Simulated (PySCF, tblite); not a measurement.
**C₄H₉ClGe₂: geometry, infrared bands and NMR shifts**

Aim: predict the infrared bands and NMR shifts of C₄H₉ClGe₂ (`ClC1=[CH][GeH2][GeH2][CH2]C1`).

Computed with tblite 0.8.0 and PySCF 2.14.0, with density-fitted response routines of our own, on a single molecule in the gas phase. Atoms count from 0, in the outputs and in this text.

### Step 1. The molecule as given

16 atoms, charge 0, multiplicity 1; geometry from: force field or distance geometry start.

Bonds of the start (Å): Cl0–C1 1.75, C1–C2 1.36, C2–Ge3 1.91, Ge3–Ge4 2.38, Ge4–C5 1.95, C5–C6 1.54, C6–C1 1.52, C2–H7 1.09, Ge3–H8 1.54, Ge3–H9 1.56, Ge4–H10 1.56, Ge4–H11 1.54, C5–H12 1.10, C5–H13 1.11, C6–H14 1.11, C6–H15 1.10.

### Step 2. Relaxing the molecule with GFN2-xTB

What the job is given:

```
{"job": {"kind": "relax", "xc": "GFN2-xTB", "basis": "xTB"}, "charge": 0, "multiplicity": 1}
Cl    -2.249900     2.473900     0.210500
C     -0.930700     1.364300    -0.071600
C      0.310200     1.713100     0.367200
Ge     1.841000     0.587100     0.158100
Ge     0.866100    -1.578300     0.336900
C     -1.031100    -1.181000     0.086500
C     -1.214600     0.065400    -0.798000
H      0.443700     2.665400     0.885900
H      2.454000     0.758100    -1.246400
H      2.874100     0.832000     1.294800
H      1.380800    -2.478800    -0.822900
H      1.114500    -2.209800     1.724600
H     -1.509500    -2.056700    -0.384200
H     -1.496500    -1.023100     1.078400
H     -2.274400     0.085200    -1.138000
H     -0.585400    -0.007700    -1.693200
```

On the command line:

```sh
OMP_NUM_THREADS=1 python probes_run.py task.json out
```

One launch serves the whole session: the jobs run in the order shown.

The log of the run:

```text
step      E/eV     max force
  0    -585.53290    1.915
  1    -585.62542    1.096
  2    -585.66632    0.491
  3    -585.70729    0.515
  4    -585.73075    0.412
  5    -585.74437    0.338
  6    -585.75778    0.302
  7    -585.76805    0.333
  8    -585.77843    0.264
  9    -585.78533    0.237
 10    -585.78949    0.132
 11    -585.79225    0.144
 12    -585.79436    0.102
 13    -585.79563    0.068
 14    -585.79629    0.051
 15    -585.79669    0.051
 16    -585.79701    0.041
 17    -585.79733    0.047
 18    -585.79768    0.046
 19    -585.79808    0.058
 20    -585.79844    0.049
 21    -585.79869    0.037
 22    -585.79882    0.027
 23    -585.79892    0.026
 24    -585.79901    0.028
 25    -585.79910    0.027
 26    -585.79919    0.021
 27    -585.79929    0.025
 28    -585.79941    0.033
 29    -585.79954    0.031
 30    -585.79964    0.022
 31    -585.79971    0.026
 32    -585.79977    0.026
 33    -585.79985    0.026
 34    -585.79993    0.026
 35    -585.80000    0.020
 36    -585.80004    0.019
 37    -585.80007    0.015
 38    -585.80010    0.012
 39    -585.80012    0.009
```

The steps of the relaxation: (not every step is listed)

| step | energy from step 0 (eV) | largest force (eV/Å) |
| --- | --- | --- |
| 0 | 0.0000 | 1.9148 |
| 1 | -0.0925 | 1.0956 |
| 2 | -0.1334 | 0.4910 |
| 3 | -0.1744 | 0.5146 |
| 4 | -0.1978 | 0.4124 |
| 5 | -0.2115 | 0.3381 |
| 6 | -0.2249 | 0.3022 |
| 7 | -0.2351 | 0.3328 |
| 8 | -0.2455 | 0.2643 |
| 10 | -0.2566 | 0.1322 |
| 12 | -0.2615 | 0.1022 |
| 14 | -0.2634 | 0.0508 |
| 16 | -0.2641 | 0.0409 |
| 18 | -0.2648 | 0.0459 |
| 20 | -0.2655 | 0.0490 |
| 22 | -0.2659 | 0.0271 |
| 24 | -0.2661 | 0.0283 |
| 26 | -0.2663 | 0.0212 |
| 28 | -0.2665 | 0.0331 |
| 30 | -0.2667 | 0.0222 |
| 32 | -0.2669 | 0.0262 |
| 34 | -0.2670 | 0.0262 |
| 35 | -0.2671 | 0.0204 |
| 36 | -0.2671 | 0.0186 |
| 37 | -0.2672 | 0.0146 |
| 38 | -0.2672 | 0.0122 |
| 39 | -0.2672 | 0.0094 |

Distances of close pairs at the start and the end, largest changes first:

| bond | before (Å) | after (Å) | change (Å) |
| --- | --- | --- | --- |
| Ge3–H9 | 1.555 | 1.505 | -0.050 |
| Ge4–H10 | 1.556 | 1.510 | -0.046 |
| C2–Ge3 | 1.912 | 1.949 | +0.037 |
| Ge4–H11 | 1.545 | 1.508 | -0.037 |
| C1–C2 | 1.362 | 1.325 | -0.036 |
| Ge3–H8 | 1.542 | 1.509 | -0.033 |
| Ge4–C5 | 1.954 | 1.987 | +0.032 |
| C6–H14 | 1.113 | 1.091 | -0.022 |

The end geometry stands in the next job.

### Step 3. Infrared spectrum with GFN2-xTB

What the job is given:

```
{"job": {"kind": "ir", "xc": "GFN2-xTB", "basis": "xTB"}, "charge": 0, "multiplicity": 1}
Cl    -2.273955     2.354662     0.255227
C     -0.886741     1.343379    -0.063527
C      0.315795     1.728108     0.339507
Ge     1.870188     0.566407     0.155117
Ge     0.875822    -1.592273     0.346204
C     -1.048926    -1.168495     0.096506
C     -1.212524     0.073548    -0.791955
H      0.415198     2.665392     0.868514
H      2.543212     0.821374    -1.171246
H      2.876948     1.002881     1.185384
H      1.301237    -2.558272    -0.733448
H      1.104548    -2.336475     1.637658
H     -1.561809    -2.008803    -0.372378
H     -1.535590    -0.995459     1.057217
H     -2.239363     0.127698    -1.157981
H     -0.551639    -0.014727    -1.662209
```

The log of the run:

```text
mode    cm-1     km/mol
  1      34.5      0.49
  2     116.6      0.36
  3     152.1      1.11
  4     187.0      4.33
  5     247.0      7.03
  6     259.2      0.81
  7     279.3      2.49
  8     296.6     31.23
  9     353.9      0.58
 10     407.5      0.95
 11     509.5     32.22
 12     542.4     21.05
 13     555.5    455.77
 14     581.9      8.64
 15     596.2     19.93
 16     645.7     77.31
 17     673.6     28.25
 18     703.4    162.78
 19     780.8    160.96
 20     806.3     43.56
 21     830.6    194.31
 22     852.7    212.38
 23     927.6      1.47
 24     972.6     34.77
 25    1055.8      7.28
 26    1111.2     10.57
 27    1174.0      4.18
 28    1215.9     29.31
 29    1254.8      1.40
 30    1320.7      6.62
 31    1452.5      4.22
 32    1468.2      8.04
 33    1643.3    108.08
 34    1887.3    353.52
 35    1907.3    340.32
 36    1958.5     94.95
 37    1976.7    922.91
 38    2909.5     19.99
 39    2961.9     39.63
 40    2974.9     15.98
 41    2984.7     34.64
 42    3047.1     25.10
```

Which atoms move in the most intense modes:

| cm⁻¹ | km/mol | atoms |
| --- | --- | --- |
| 556 | 455.8 | H9 28 %, H11 22 %, H8 19 %, H10 19 % |
| 703 | 162.8 | C2 22 %, H9 21 %, H10 13 %, C1 10 % |
| 781 | 161.0 | C5 19 %, H12 16 %, H7 15 %, H13 14 % |
| 831 | 194.3 | H10 32 %, H11 27 %, H9 15 %, H8 13 % |
| 853 | 212.4 | H9 31 %, H8 29 %, H11 19 %, H10 17 % |
| 1887 | 353.5 | H10 39 %, H11 34 %, H8 18 % |
| 1907 | 340.3 | H8 55 %, H10 18 %, H9 17 % |
| 1977 | 922.9 | H9 47 %, H8 20 %, H11 16 %, H10 15 % |

### Step 4. Nuclear shieldings: PBE0/pcSseg-1

Settings changed since step 3:

```diff
@@ -1,2 +1,2 @@
-{"job": {"kind": "ir", "xc": "GFN2-xTB", "basis": "xTB"}, "charge": 0, "multiplicity": 1}
+{"job": {"kind": "nmr", "xc": "PBE0", "basis": "pcSseg-1"}, "charge": 0, "multiplicity": 1}
 Cl    -2.273955     2.354662     0.255227
```

Level: GIAO PBE0/pcSseg-1 NMR shielding, non-relativistic, gas phase.

The log of the run:

```text
coarse grid: 64120 points
cycle   1  E = -4770.5822622007  dE = -5.334e-01  |g| = 1.218e+00  |ddm| = 3.962e+00
cycle   2  E = -4770.5307799670  dE =  5.148e-02  |g| = 1.233e+00  |ddm| = 1.194e+00
cycle   3  E = -4770.6830498715  dE = -1.523e-01  |g| = 1.653e-01  |ddm| = 7.995e-01
cycle   4  E = -4770.6871369063  dE = -4.087e-03  |g| = 9.514e-02  |ddm| = 2.038e-01
cycle   5  E = -4770.6892388520  dE = -2.102e-03  |g| = 1.290e-02  |ddm| = 9.014e-02
cycle   6  E = -4770.6892814342  dE = -4.258e-05  |g| = 3.948e-03  |ddm| = 1.695e-02
cycle   7  E = -4770.6892849617  dE = -3.527e-06  |g| = 1.026e-03  |ddm| = 4.496e-03
final grid: 131008 points
cycle   8  E = -4770.6893081366  dE = -2.569e-09  |g| = 1.253e-03  |ddm| = 3.496e-03
cycle   9  E = -4770.6893078385  dE =  2.982e-07  |g| = 1.699e-03  |ddm| = 3.234e-03
cycle  10  E = -4770.6893085219  dE = -6.835e-07  |g| = 1.463e-04  |ddm| = 1.834e-03
cycle  11  E = -4770.6893085274  dE = -5.414e-09  |g| = 3.799e-05  |ddm| = 2.006e-04
cycle  12  E = -4770.6893085276  dE = -2.556e-10  |g| = 7.542e-06  |ddm| = 3.502e-05
converged SCF energy = -4770.6893085276

GIAO shielding tensors (ppm)
atom      isotropic    diamagn.    paramagn.     s11        s22        s33       span
  0 Cl     599.317    1145.764    -546.446    394.798    428.452    974.702    579.904
  1 C       25.494     254.380    -228.886    -92.809     66.175    103.116    195.925
  2 C       62.674     256.449    -193.776    -35.792     68.859    154.953    190.745
  3 Ge    1606.915    2753.975   -1147.060   1545.254   1581.734   1693.757    148.503
  4 Ge    1581.899    2754.037   -1172.138   1506.358   1561.924   1677.414    171.056
  5 C      176.228     248.920     -72.692    160.170    177.603    190.911     30.741
  6 C      147.254     246.909     -99.655    130.824    146.905    164.034     33.210
  7 H       25.490      30.983      -5.493     21.462     26.116     28.892      7.430
  8 H       27.586      28.338      -0.752     21.121     21.386     40.251     19.130
  9 H       27.710      28.444      -0.734     20.852     21.871     40.407     19.556
 10 H       27.933      28.732      -0.799     21.247     22.034     40.519     19.272
 11 H       27.903      28.413      -0.510     21.026     21.740     40.943     19.917
 12 H       30.351      29.750       0.602     23.807     28.258     38.989     15.183
 13 H       30.660      30.085       0.575     25.259     29.094     37.628     12.369
 14 H       28.928      29.787      -0.859     23.024     29.030     34.731     11.707
 15 H       29.517      30.606      -1.088     26.402     28.318     33.832      7.431
```

Run time: 1.8 min. Hardware: 1 thread of Arm Neoverse N1, shared host; peak memory 0.98 GiB.

Shifts follow as δ = σ(reference) − σ, with reference shieldings (ppm) from runs at the same level and on the same kind of geometry: 1H TMS 31.72, 13C TMS 186.9, 73Ge GeMe4 1331, 35Cl HCl 950. The references are single molecules in the gas phase. Atoms listed in one row are averaged.

| atoms | environment | σ (ppm) | δ (ppm) |
| --- | --- | --- | --- |
| C1 | fully substituted alkene carbon | 25.5 | 161.4 |
| C2 | alkene CH | 62.7 | 124.3 |
| C6 | allylic sp3 CH2 | 147.3 | 39.7 |
| C5 | sp3 CH2 bonded to Ge | 176.2 | 10.7 |
| H7 | hydrogen on an alkene CH | 25.49 | 6.23 |
| H8, H9 | hydrogen on a germanium bonded to C, Ge, in a 6-membered ring | 27.65 | 4.07 |
| H10, H11 | hydrogen on a germanium bonded to C, Ge, in a 6-membered ring | 27.92 | 3.80 |
| H14, H15 | hydrogen on an allylic sp3 CH2 | 29.22 | 2.49 |
| H12, H13 | hydrogen on an sp3 CH2 bonded to Ge | 30.51 | 1.21 |
| Cl0 | chlorine bonded to C | 599 | 350 |
| Ge4 | germanium bonded to C, Ge, 2 H, in a 6-membered ring | 1582 | -251 |
| Ge3 | germanium bonded to C, Ge, 2 H, in a 6-membered ring | 1607 | -276 |

The run also stored atomic charges by several schemes (e):

| atoms | Mulliken | IAO | Hirshfeld | ESP fit |
| --- | --- | --- | --- | --- |
| Cl0 | -0.09 | -0.05 | -0.04 | -0.08 |
| C1 | -0.22 | 0.02 | 0.03 | -0.15 |
| C2 | -0.28 | -0.42 | -0.16 | -0.17 |
| Ge3 | 0.26 | 0.36 | 0.24 | 0.14 |
| Ge4 | 0.17 | 0.36 | 0.24 | 0.17 |
| C5 | -0.44 | -0.48 | -0.14 | -0.24 |
| C6 | -0.14 | -0.27 | -0.08 | 0.09 |

Mayer bond orders: Cl0–C1 1.07, C1–C2 1.79, C2–Ge3 0.86, Ge3–Ge4 0.92, Ge4–C5 0.93, C5–C6 1.01, C6–C1 1.00.

Ring of atoms C1, C2, Ge3, Ge4, C5, C6: NICS(0) -2.2, NICS(1) -3.2, NICS(1)zz 2.5 ppm (means of both faces).

The fields below are evaluated on a grid from the run's orbitals.

Frontier orbitals at PBE0/pcSseg-1, with the share of their density that lies nearest to each atom:

| orbital | energy (eV) | lies on |
| --- | --- | --- |
| HOMO | -7.28 | C2 31 %; Cl0 26 %; C1 21 % |
| LUMO | -0.60 | C1 29 %; C2 23 %; Ge3 7 % |

ELF in a plane through or near 6 of the atoms.

Ten even steps from ' ' (0.00) to '@' (1.00):
```
                                                        
                                                        
                                                        
                          ::**++::      ......          
          ::==++--..    ..++%%%%++    ::++++==::        
        ::%%@@@@%%==..::--**%%##++  ..**%%%%##++::      
        ==@@@@@@%%::..++%%++::++**----####%%%%##--..    
        ::**####..****..**%%--%%%%::####====%%%%++::    
          ..----..++++..--====++..==++++##%%%%##==::    
            ::==**++++**--    ==%%@@++    ::====::      
            --++####**++==....==++++==--..              
            ..--::--++::::****%%%%##++****--            
            ..::::==**==..%%--==--++........            
            ..--++::..::==**##%%@@##::                  
            ..::==++--::..::%%@@@@@@##                  
                ......      **@@@@@@**                  
                            ..****==                    
                                                        
                                                        
                                                        
```
The map spans 10.9 Å across and 10.6 Å up, centred on the molecule. Atoms in the plane (x, y in Å): C1 (1.3, 1.0), C2 (0.2, 1.8), Ge3 (-1.6, 1.1), Ge4 (-1.4, -1.2), C5 (0.6, -1.4), H12 (0.9, -2.4).

log10 of the density (e/Å³) in the same plane.

Ten even steps from '0' (-4.0) to '9' (1.8):
```
0000000000000000000000000000
0000000000000000000000000000
0000001111111222211111100000
0000122222223344332333321000
0001233333334555443444432200
0012345555555666544566543310
0012345666666787666677654320
0012345669976777776777764321
0012345568866666786666654320
0011234566665556676555443210
0001234556665556666554432100
0001234567876667766554321000
0001234568986678765443210000
0001234556666667765332100000
0001233455554566764321000000
0000123334333345543210000000
0000012223322233332100000000
0000000111111111111000000000
0000000000000000000000000000
0000000000000000000000000000
```
The map spans 10.9 Å across and 10.6 Å up, centred on the molecule. Atoms in the plane (x, y in Å): C1 (1.3, 1.0), C2 (0.2, 1.8), Ge3 (-1.6, 1.1), Ge4 (-1.4, -1.2), C5 (0.6, -1.4), H12 (0.9, -2.4).

On the surface of density 0.002 e/bohr³ the electrostatic potential runs from -0.58 V near Cl0 to 0.95 V near H15.

### Step 5. Outcome

| quantity | value |
| --- | --- |
| strongest single infrared mode (GFN2-xTB) | 1977 cm⁻¹, 923 km/mol |
| zero-point energy (GFN2-xTB) | 66.6 kcal/mol |
| 13C shifts against TMS (PBE0/pcSseg-1) | 161.4, 124.3, 39.7, 10.7 ppm |
| 1H shifts against TMS (PBE0/pcSseg-1, means over atoms taken as alike) | 6.23, 4.07, 3.80, 2.49, 1.21 ppm |
| 35Cl shifts against HCl (PBE0/pcSseg-1) | 350 ppm |
| 73Ge shifts against GeMe4 (PBE0/pcSseg-1) | -251, -276 ppm |
| surface potential, least and greatest | -0.58 V and 0.95 V |

**Reading.** Relaxing lowered the energy by 0.267 eV in 39 steps; the close pair that moved most is Ge3–H9, from 1.555 to 1.505 Å. No mode is imaginary among the 42: a minimum at this level. The strongest single mode, at 1977 cm⁻¹, is spread over several atoms, H9, H8, H11, H10 among them. GFN2-xTB is a fitted tight-binding method: band positions and strengths are rough. Its intensities can rank the bands wrongly. H7 (hydrogen on an alkene CH) lies farthest downfield among hydrogen, at 6.23 ppm; a vinylic proton, deshielded by the sp2 carbon and the C=C anisotropy. At PBE0/pcSseg-1: Shielding is most anisotropic at Cl0 (span 580 ppm, paramagnetic term -546 ppm). By nearest atom (PBE0/pcSseg-1), the HOMO sits on C2 31 %; Cl0 26 % and the LUMO on C1 29 %; C2 23 %. Spin-orbit coupling is left out, which matters for shieldings and couplings at and beside the heavy atoms.
